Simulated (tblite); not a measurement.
**CH4FNSSi (SMILES F/C(S)=N\[SiH3]): a chain of runs**

Wanted: energy and forces (GFN2-xTB), then energy and gradient, then energy and gradient of CH4FNSSi. The setting varied is the starting guess. 

The results are computed with tblite 0.8.0.

5 further runs of the same task are left out: 5 set aside as unsound or not needed.

## (1) Starting point

CH4FNSSi has 9 atoms, charge 0, and is taken as a singlet. As SMILES, `F/C(S)=N\[SiH3]`. The coordinates come from a GFN2-xTB relaxation. This is one conformer, not always the lowest.

Bond lengths: F1–C2 1.353 Å, C2–S3 1.751 Å, C2–N4 1.231 Å, N4–Si5 1.738 Å, S3–H6 1.330 Å, Si5–H7 1.461 Å, Si5–H8 1.461 Å, Si5–H9 1.458 Å. Some angles: F1–C2–S3 109.8°, F1–C2–N4 125.7°, S3–C2–N4 124.5°, C2–N4–Si5 133.6°, C2–S3–H6 94.1°, N4–Si5–H7 109.9°, N4–Si5–H8 109.4°, N4–Si5–H9 100.7°, H7–Si5–H8 110.6°, H7–Si5–H9 112.9°.

## (2) Energy and forces at GFN2-xTB (run 1)

input.xyz

```xyz
9

F      0.887970    -1.629290    -0.879890
C      1.025370    -0.343650    -0.481830
S      2.640780     0.221770    -0.851670
N      0.155810     0.337960     0.060370
Si    -1.487830     0.028910     0.533330
H      2.433340     1.436050    -0.349710
H     -1.531280    -1.083530     1.479790
H     -2.286120    -0.274720    -0.652110
H     -1.838040     1.306500     1.141730
```

run.py

```python
"""GFN2-xTB energy and gradient with ASE"""
import json
import numpy as np
from ase.io import read
from tblite.ase import TBLite
from ase.units import Debye

system = read("input.xyz")
start = system.get_positions()

system.calc = TBLite(method="GFN2-xTB", guess="sad")
print(f"Potential energy: {system.get_potential_energy():.6f} eV")
print(f"Dipole: {np.linalg.norm(system.get_dipole_moment()) / Debye:.4f} D")
print("Charges:", np.round(system.get_charges(), 4))
print("Forces (eV/angstrom):")
for a, F in zip(system, system.get_forces()):
    print(f"{a.symbol:<2} {F[0]:11.6f} {F[1]:11.6f} {F[2]:11.6f}")
json.dump(dict(energy=system.get_potential_energy(), forces=system.get_forces().tolist(), dipole=system.get_dipole_moment().tolist(), charges=system.get_charges().tolist(),
               symbols=system.get_chemical_symbols(), start=start.tolist(), final=system.positions.tolist()), open("results.json", "w"))
```

Launch:

```
$ python run.py
```

Output:

```text
------------------------------------------------------------
  cycle        total energy    energy error   density error
------------------------------------------------------------
      1     -16.58051335274  -1.6709901E+01   2.9177041E-01
      2     -16.78690970569  -2.0639635E-01   1.3639820E-01
      3     -16.80766201618  -2.0752310E-02   7.7119250E-02
      4     -16.82243743339  -1.4775417E-02   3.2269087E-02
      5     -16.82302256315  -5.8512976E-04   1.3307850E-02
      6     -16.82311526856  -9.2705410E-05   5.3290576E-03
      7     -16.82313653861  -2.1270044E-05   1.6309142E-03
      8     -16.82314510386  -8.5652479E-06   6.3759920E-04
      9     -16.82314515034  -4.6484125E-08   2.9327361E-04
     10     -16.82314520012  -4.9779885E-08   7.8342650E-05
     11     -16.82314521168  -1.1562058E-08   3.1815787E-05
     12     -16.82314521202  -3.3465497E-10   9.3721031E-06
------------------------------------------------------------

 total:                                   0.007 sec
Potential energy: -457.781099 eV
Dipole: 1.7391 D
Charges: [-0.2116  0.2996 -0.1474 -0.363   0.4893  0.1911 -0.0866 -0.0866 -0.0847]
Forces (eV/angstrom):
F     0.004788   -0.011860   -0.005574
C    -0.023617   -0.002849    0.008799
S     0.026969    0.003623   -0.007612
N     0.002750    0.010141    0.005052
Si   -0.008145   -0.010376   -0.003272
H    -0.001396    0.002314   -0.001526
H     0.000374    0.002890    0.000224
H     0.000197    0.002432   -0.000780
H    -0.001921    0.003685    0.004688
```

Wall time 0.88 s (1 thread of Arm Neoverse N1, shared host).

## (3) Energy and gradient at GFN2-xTB (run 2)

start.xyz

```xyz
9

F      0.887970    -1.629290    -0.879890
C      1.025370    -0.343650    -0.481830
S      2.640780     0.221770    -0.851670
N      0.155810     0.337960     0.060370
Si    -1.487830     0.028910     0.533330
H      2.433340     1.436050    -0.349710
H     -1.531280    -1.083530     1.479790
H     -2.286120    -0.274720    -0.652110
H     -1.838040     1.306500     1.141730
```

calc.py

```python
# GFN2-xTB energy and gradient with ASE
import json
import numpy as np
from ase.io import read
from tblite.ase import TBLite
from ase.units import kcal, mol as mol_
from ase.units import Debye

mol = read("start.xyz")
start = mol.get_positions()

mol.calc = TBLite(method="GFN2-xTB", guess="eeq")
print(f"Potential energy: {mol.get_potential_energy() / (kcal / mol_):.6f} kcal/mol")
print(f"Dipole: {np.linalg.norm(mol.get_dipole_moment()) / Debye:.4f} D")
print("Charges:", np.round(mol.get_charges(), 4))
print("Forces (eV/angstrom):")
for a, F in zip(mol, mol.get_forces()):
    print(f"{a.symbol:<2} {F[0]:11.6f} {F[1]:11.6f} {F[2]:11.6f}")
json.dump(dict(energy=mol.get_potential_energy(), forces=mol.get_forces().tolist(), dipole=mol.get_dipole_moment().tolist(), charges=mol.get_charges().tolist(),
               symbols=mol.get_chemical_symbols(), start=start.tolist(), final=mol.positions.tolist()), open("results.json", "w"))
```

Launch:

```
$ python calc.py
```

Output:

```text
------------------------------------------------------------
  cycle        total energy    energy error   density error
------------------------------------------------------------
      1     -16.76536667638  -1.6894755E+01   2.0208151E-01
      2     -16.81703607539  -5.1669399E-02   1.1552887E-01
      3     -16.81742800393  -3.9192854E-04   6.8327322E-02
      4     -16.82214589823  -4.7178943E-03   4.3870445E-02
      5     -16.82266118325  -5.1528502E-04   1.6920775E-02
      6     -16.82313624859  -4.7506534E-04   2.7895775E-03
      7     -16.82313546457   7.8401658E-07   1.5584324E-03
      8     -16.82314495733  -9.4927563E-06   7.5341018E-04
      9     -16.82314518964  -2.3231102E-07   2.3790816E-04
     10     -16.82314520482  -1.5179978E-08   7.7475380E-05
     11     -16.82314521118  -6.3628285E-09   2.4374058E-05
     12     -16.82314521216  -9.7429265E-10   6.9706707E-06
------------------------------------------------------------

 total:                                   0.007 sec
Potential energy: -10556.683001 kcal/mol
Dipole: 1.7392 D
Charges: [-0.2116  0.2996 -0.1474 -0.363   0.4893  0.1911 -0.0867 -0.0866 -0.0847]
Forces (eV/angstrom):
F     0.004778   -0.011894   -0.005582
C    -0.023626   -0.002765    0.008832
S     0.026951    0.003616   -0.007608
N     0.002811    0.010100    0.005016
Si   -0.008173   -0.010373   -0.003260
H    -0.001395    0.002312   -0.001528
H     0.000378    0.002885    0.000229
H     0.000197    0.002431   -0.000788
H    -0.001922    0.003688    0.004690
```

It took 0.89 s on 1 thread of Arm Neoverse N1, shared host.

## (4) Energy and gradient at GFN2-xTB (run 3)

molecule.xyz

```xyz
9

F      0.887970    -1.629290    -0.879890
C      1.025370    -0.343650    -0.481830
S      2.640780     0.221770    -0.851670
N      0.155810     0.337960     0.060370
Si    -1.487830     0.028910     0.533330
H      2.433340     1.436050    -0.349710
H     -1.531280    -1.083530     1.479790
H     -2.286120    -0.274720    -0.652110
H     -1.838040     1.306500     1.141730
```

xtb_job.py

```python
import json
import numpy as np
from ase.io import read
from tblite.ase import TBLite
from ase.units import Hartree
from ase.units import Debye

atoms = read("molecule.xyz")
start = atoms.get_positions()

atoms.calc = TBLite(method="GFN2-xTB", multiplicity=1, guess="eeqbc")
print(f"E: {atoms.get_potential_energy() / Hartree:.6f} Eh")
print(f"Dipole: {np.linalg.norm(atoms.get_dipole_moment()) / Debye:.4f} D")
for a, q in zip(atoms, atoms.get_charges()):
    print(f"{a.symbol}{a.index + 1} {q:+.4f}")
print("Forces (eV/angstrom):")
for a, F in zip(atoms, atoms.get_forces()):
    print(f"{a.symbol:<2} {F[0]:11.6f} {F[1]:11.6f} {F[2]:11.6f}")
json.dump(dict(energy=atoms.get_potential_energy(), forces=atoms.get_forces().tolist(), dipole=atoms.get_dipole_moment().tolist(), charges=atoms.get_charges().tolist(),
               symbols=atoms.get_chemical_symbols(), start=start.tolist(), final=atoms.positions.tolist()), open("results.json", "w"))
```

Launch:

```
$ python xtb_job.py
```

Output:

```text
------------------------------------------------------------
  cycle        total energy    energy error   density error
------------------------------------------------------------
      1     -16.77215231048  -1.6901540E+01   2.1862083E-01
      2     -16.81128663807  -3.9134328E-02   1.2211882E-01
      3     -16.80714354511   4.1430930E-03   6.9598164E-02
      4     -16.82308188601  -1.5938341E-02   2.6195147E-02
      5     -16.82305896986   2.2916150E-05   1.1483456E-02
      6     -16.82313731249  -7.8342627E-05   3.5392823E-03
      7     -16.82314247551  -5.1630200E-06   8.6842275E-04
      8     -16.82314511727  -2.6417553E-06   4.9576287E-04
      9     -16.82314519097  -7.3708659E-08   1.4826316E-04
     10     -16.82314521117  -2.0196978E-08   4.4455551E-05
     11     -16.82314521197  -7.9376505E-10   1.0090956E-05
------------------------------------------------------------

 total:                                   0.006 sec
E: -16.823145 Eh
Dipole: 1.7392 D
F1 -0.2116
C2 +0.2996
S3 -0.1474
N4 -0.3630
Si5 +0.4893
H6 +0.1911
H7 -0.0866
H8 -0.0866
H9 -0.0847
Forces (eV/angstrom):
F     0.004791   -0.011860   -0.005575
C    -0.023667   -0.002849    0.008817
S     0.026992    0.003631   -0.007617
N     0.002771    0.010132    0.005042
Si   -0.008145   -0.010380   -0.003273
H    -0.001394    0.002316   -0.001526
H     0.000375    0.002888    0.000226
H     0.000197    0.002432   -0.000783
H    -0.001921    0.003689    0.004690
```

It took 0.89 s on 1 thread of Arm Neoverse N1, shared host.

## (5) Results

```
                                 quantity         value
            run 1, GFN2-xTB: total energy  -16.82315 Eh
           run 1, GFN2-xTB: dipole moment        1.74 D
run 1, GFN2-xTB: largest force on an atom    0.028 eV/Å
```

Mulliken charges (run 2, GFN2-xTB) run from -0.36 on N4 to +0.49 on Si5. Mulliken charges (run 3, GFN2-xTB) run from -0.36 on N4 to +0.49 on Si5.
